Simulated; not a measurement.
Consider vertical spin-state energies of CH6O2Si2, SMILES [SiH3]OC1O[SiH2]1 (the DFT code, driven from Python).

`spin_ch6o2si2.py`
```python
"""Gap between spin states of CH6O2Si2 at one geometry."""

import logging
import sys

import dft as az
from ase import Atoms

logging.basicConfig(stream=sys.stdout, format="%(levelname)s %(message)s")
log = logging.getLogger("ch6o2si2")
log.setLevel(logging.INFO)

BASIS_SET = "def2-SVP"
XC = "pbe"
VDW = "d4"


def main() -> None:
    atoms = Atoms(["Si", "O", "C", "O", "Si", "H", "H", "H", "H", "H", "H"], positions=[
        [-1.9198, 0.1958, 0.2767],
        [-0.5774, -0.5097, 0.7801],
        [0.6551, 0.1549, 0.5286],
        [1.9114, -0.6309, 0.8243],
        [1.8124, -0.5019, -0.8276],
        [-2.1015, 1.575, 0.9314],
        [-1.8396, 0.4701, -1.1958],
        [-3.108, -0.5929, 0.5526],
        [0.7843, 1.2311, 0.7954],
        [2.9404, 0.3624, -1.2344],
        [1.5079, -1.8109, -1.4107],
    ])
    system = az.Crystal.molecule_from_ase(atoms)

    model = (
        system.calculation()
        .basis(gaussian=BASIS_SET)
        .functional(XC, dispersion=VDW)
    )
    found = {}
    for unpaired in [0, 2]:
        r = model.spin("collinear", total=unpaired).run(threads=1, pin="off").report
        s = unpaired / 2
        found[unpaired] = r["free_energy_ev"]
        log.info(f"2S+1 = {unpaired + 1}: E = {found[unpaired]:.5f} eV, <S^2> = {abs(r['mean_field']['state']['spin_squared']):.3f} (pure state {s * (s + 1):.2f})")
    lowest = min(found, key=found.get)
    for unpaired, e in found.items():
        log.info(f"multiplicity {unpaired + 1}: {96.485332 * (e - found[lowest]):.1f} kJ/mol above the lowest")


if __name__ == "__main__":
    main()
```

Which spin state is lowest at this geometry, and how far above lie the others?

In order: multiplicity 1 (+0.00 eV) and multiplicity 3 (+3.87 eV), all at the one geometry.

The run itself:

Output of `python spin_ch6o2si2.py`:
```text
INFO 2S+1 = 1: E = -20960.35204 eV, <S^2> = 0.000 (pure state 0.00)
INFO 2S+1 = 3: E = -20956.47852 eV, <S^2> = 2.004 (pure state 2.00)
INFO multiplicity 1: 0.0 kJ/mol above the lowest
INFO multiplicity 3: 373.7 kJ/mol above the lowest
```

Total energies depend on the basis set; only differences at equal settings carry meaning. The geometry is a force-field or estimated start, not a minimum of this method, and the basis set is short of its limit. All parts are taken at fixed geometry, without zero-point energy. Run time: 13 s on 1 thread of Arm Neoverse V2 (shared host), peak memory 0.27 GiB.

(Lines on the test bed's own set-up are left out of the output.)
